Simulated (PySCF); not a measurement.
# C2H8F3NSi2: a tour of settings, part 2 of 2

PySCF 2.14.0. Atoms count from 0. Earlier steps stand in the parts before.

## 5. J couplings: PBE0/6-31G

Job settings and geometry (Å):

```
{"job": {"kind": "j", "xc": "PBE0", "basis": "6-31G", "scf": {"damp": 0.2, "guess": "vsap"}}, "charge": 0, "multiplicity": 1}
C     -0.227622    -1.917960     0.320447
Si    -0.394025    -0.120412     0.876671
N      0.639758     0.936340     0.000553
Si     2.384547     0.945541    -0.073371
C     -2.175273     0.474000     0.370341
F     -2.520875     0.146838    -0.892221
F     -3.136957    -0.043782     1.161515
F     -2.316830     1.817043     0.449024
H     -0.358429    -2.009788    -0.755464
H     -0.964305    -2.557475     0.798935
H      0.755728    -2.303971     0.567612
H     -0.360976     0.051763     2.333326
H      0.211668     1.780615    -0.349413
H      2.733461     1.437705    -1.404789
H      2.791278    -0.439054     0.145630
H      2.931254     1.811542     0.974760
```

Level: PBE0/6-31G indirect spin-spin coupling, non-relativistic, gas phase.

Log:

```text
damping 0.20 in the first 6 cycles
final grid: 135048 points
cycle   1  E = -1010.6219360320  dE =  1.665e+00  |g| = 2.837e+00  |ddm| = 8.069e+00
cycle   2  E = -1011.0142099299  dE = -3.923e-01  |g| = 3.063e+00  |ddm| = 8.084e+00
cycle   3  E = -1009.5017071473  dE =  1.513e+00  |g| = 3.080e+00  |ddm| = 1.009e+01
cycle   4  E = -1003.2342081946  dE =  6.267e+00  |g| = 5.784e+00  |ddm| = 1.118e+01
cycle   5  E = -984.4722627014  dE =  1.876e+01  |g| = 6.133e+00  |ddm| = 1.745e+01
cycle   6  E = -831.1537487625  dE =  1.533e+02  |g| = 7.494e+00  |ddm| = 7.660e+01
cycle   7  E = -674.7419049435  dE =  1.564e+02  |g| = 1.135e+01  |ddm| = 1.318e+02
cycle   8  E = -943.4001577130  dE = -2.687e+02  |g| = 9.226e+00  |ddm| = 1.029e+02
cycle   9  E = -969.9399513643  dE = -2.654e+01  |g| = 7.662e+00  |ddm| = 1.915e+01
cycle  10  E = -988.9292219590  dE = -1.899e+01  |g| = 6.889e+00  |ddm| = 1.638e+01
[... 60 cycles left out ...]
cycle  71  E = -887.3743908360  dE = -1.692e-02  |g| = 1.037e+01  |ddm| = 1.633e+00
cycle  72  E = -887.4472667450  dE = -7.288e-02  |g| = 1.039e+01  |ddm| = 9.537e-01
cycle  73  E = -888.2767578864  dE = -8.295e-01  |g| = 1.037e+01  |ddm| = 9.338e-01
cycle  74  E = -888.3492010171  dE = -7.244e-02  |g| = 1.038e+01  |ddm| = 5.697e-01
cycle  75  E = -888.0405127533  dE =  3.087e-01  |g| = 1.037e+01  |ddm| = 7.276e-01
cycle  76  E = -887.8348501220  dE =  2.057e-01  |g| = 1.037e+01  |ddm| = 6.896e-01
cycle  77  E = -776.7395837057  dE =  1.111e+02  |g| = 1.085e+01  |ddm| = 1.328e+01
cycle  78  E = -776.0414207616  dE =  6.982e-01  |g| = 7.191e+00  |ddm| = 6.869e+01
cycle  79  E = -888.4475167684  dE = -1.124e+02  |g| = 1.032e+01  |ddm| = 6.702e+01
cycle  80  E = -888.1280491189  dE =  3.195e-01  |g| = 1.033e+01  |ddm| = 8.803e-01
SCF not converged, last energy = -888.1280491189
```

Run time: 31 s. Hardware: 1 thread of Arm Neoverse V2, shared host; peak memory 0.69 GiB.

Why it failed: After 80 cycles the gradient is still 1.0e+01. Numbers printed on the way are no properties of the molecule.

## 6. Nuclear shieldings: PBE/pcSseg-1

Same as in step 5 but for these lines:

```diff
@@ -1,2 +1,2 @@
-{"job": {"kind": "j", "xc": "PBE0", "basis": "6-31G", "scf": {"damp": 0.2, "guess": "vsap"}}, "charge": 0, "multiplicity": 1}
+{"job": {"kind": "nmr", "xc": "PBE", "basis": "pcSseg-1", "pop": true}, "charge": 0, "multiplicity": 1}
 C     -0.227622    -1.917960     0.320447
```

Level: GIAO PBE/pcSseg-1 NMR shielding, non-relativistic, gas phase.

Log:

```text
coarse grid: 14704 points
cycle   1  E = -1013.2621253102  dE =  7.625e-01  |g| = 1.042e+00  |ddm| = 3.588e+00
cycle   2  E = -1012.7243329313  dE =  5.378e-01  |g| = 1.992e+00  |ddm| = 2.123e+00
cycle   3  E = -1013.4543824424  dE = -7.300e-01  |g| = 1.586e-01  |ddm| = 1.614e+00
cycle   4  E = -1013.4590670431  dE = -4.685e-03  |g| = 8.621e-02  |ddm| = 2.275e-01
cycle   5  E = -1013.4607024646  dE = -1.635e-03  |g| = 2.210e-02  |ddm| = 8.586e-02
cycle   6  E = -1013.4607866143  dE = -8.415e-05  |g| = 8.588e-03  |ddm| = 2.091e-02
cycle   7  E = -1013.4608027245  dE = -1.611e-05  |g| = 1.830e-03  |ddm| = 8.877e-03
cycle   8  E = -1013.4608033785  dE = -6.540e-07  |g| = 3.490e-04  |ddm| = 1.867e-03
final grid: 135048 points
cycle   9  E = -1013.5445373678  dE = -4.838e-05  |g| = 1.462e-02  |ddm| = 2.923e-02
cycle  10  E = -1013.5444320529  dE =  1.053e-04  |g| = 2.764e-02  |ddm| = 2.988e-02
cycle  11  E = -1013.5445793181  dE = -1.473e-04  |g| = 1.989e-03  |ddm| = 2.044e-02
cycle  12  E = -1013.5445800509  dE = -7.328e-07  |g| = 7.743e-04  |ddm| = 2.211e-03
cycle  13  E = -1013.5445801792  dE = -1.282e-07  |g| = 1.637e-04  |ddm| = 7.410e-04
cycle  14  E = -1013.5445801834  dE = -4.213e-09  |g| = 3.748e-05  |ddm| = 1.364e-04
cycle  15  E = -1013.5445801836  dE = -2.635e-10  |g| = 1.382e-05  |ddm| = 4.134e-05
converged SCF energy = -1013.5445801836

GIAO shielding tensors (ppm)
atom      isotropic    diamagn.    paramagn.     s11        s22        s33       span
  0 C      186.689     254.863     -68.174    173.090    192.609    194.369     21.280
  1 Si     355.628     882.135    -526.507    302.900    366.320    397.665     94.766
  2 N      259.639     324.920     -65.281    231.935    247.141    299.840     67.905
  3 Si     391.929     880.610    -488.681    344.907    378.220    452.661    107.754
  4 C       37.986     253.457    -215.471     34.450     38.150     41.357      6.907
  5 F      233.265     476.243    -242.978    138.459    243.486    317.849    179.390
  6 F      231.423     472.741    -241.318    133.741    247.646    312.884    179.143
  7 F      234.851     475.064    -240.213    134.173    247.464    322.915    188.743
  8 H       31.205      32.472      -1.266     27.432     28.875     37.310      9.878
  9 H       31.425      29.676       1.749     26.841     28.784     38.648     11.807
 10 H       30.933      31.407      -0.475     26.260     29.220     37.318     11.058
 11 H       26.462      29.250      -2.788     23.236     24.575     31.576      8.339
 12 H       31.735      33.797      -2.062     21.570     31.010     42.626     21.057
 13 H       26.668      28.927      -2.260     22.750     24.888     32.365      9.615
 14 H       26.910      30.143      -3.233     22.940     26.852     30.937      7.997
 15 H       26.568      28.239      -1.671     22.526     24.612     32.567     10.041
```

Wall time 33 s (1 thread of Arm Neoverse V2, shared host); peak memory 0.82 GiB.

Key values: δ C4 144.6, C0 -4.1, Si1 -25.1, Si3 -61.4, H11 5.18, H13 4.92 ppm (means over like atoms).

## 7. Side by side: NMR shifts

Shifts (ppm) of some atoms, chosen among heavy atoms and hydrogens apart, means over like atoms, with basis size and wall time:

```
                    run     C4    C0   H11   H13    H12    Si1    Si3  functions  time
HSE06/pcSseg-1 in water  141.2  -3.3  4.98  4.71   0.43  -20.0  -56.9        190  34 s
           PBE/pcSseg-1  144.6  -4.1  5.18  4.92  -0.10  -25.1  -61.4        190  33 s
```

## 8. Outcome

What follows sums up all 2 parts.

| quantity | value |
| --- | --- |
| ¹³C shifts against TMS (HSE06/pcSseg-1, water) | 141.2, -3.3 ppm |
| ¹H shifts against TMS (HSE06/pcSseg-1, water, means over atoms taken as alike) | 4.98, 4.71, 0.57, 0.43 ppm |
| ²⁹Si shifts against TMS (HSE06/pcSseg-1, water) | -20.0, -56.9 ppm |
| shieldings of N, F (HSE06/pcSseg-1, water, a mean where the table joins atoms) | N2 265.9, F5 256.3 ppm |
| largest coupling of the table (KT3/6-31G*) | ¹J(C,F) C4–F5, -300.1 Hz (mean over like pairs) |
| range of the shift of Si1 | -25.1 to -20.0 ppm |
| property runs in this session | 5, of which 2 failed and 0 gave unsound results |

**Reading.** Single values in the summary come from the first sound run of each kind (HSE06/pcSseg-1; KT3/6-31G*), which need not be the best level. At HSE06/pcSseg-1: The widest tensor belongs to F5, F6, F7: span 185 ppm, with a paramagnetic part of -219 ppm. In the run at KT3/6-31G*, the largest coupling of the table is C4–F5 (mean over like pairs), -300.1 Hz, of which the Fermi-contact term gives -280.8 Hz. Couplings across rotatable bonds belong to this one conformer; where others are populated, the observed values are averages. Density functionals describe couplings to fluorine poorly, F–F couplings above all, so those rows are rough. Among the atoms with a shift in every run: In ppm, Si1 moves most: its shift spreads over 5.1 ppm, from -25.1 (PBE/pcSseg-1) to -20.0 (HSE06/pcSseg-1 in water). Each shift counts from a reference computed in the same medium, and that reference moves with the solvent too, so shifts and shieldings show the solvent's effect differently. Couplings from bases without tight functions are rough.
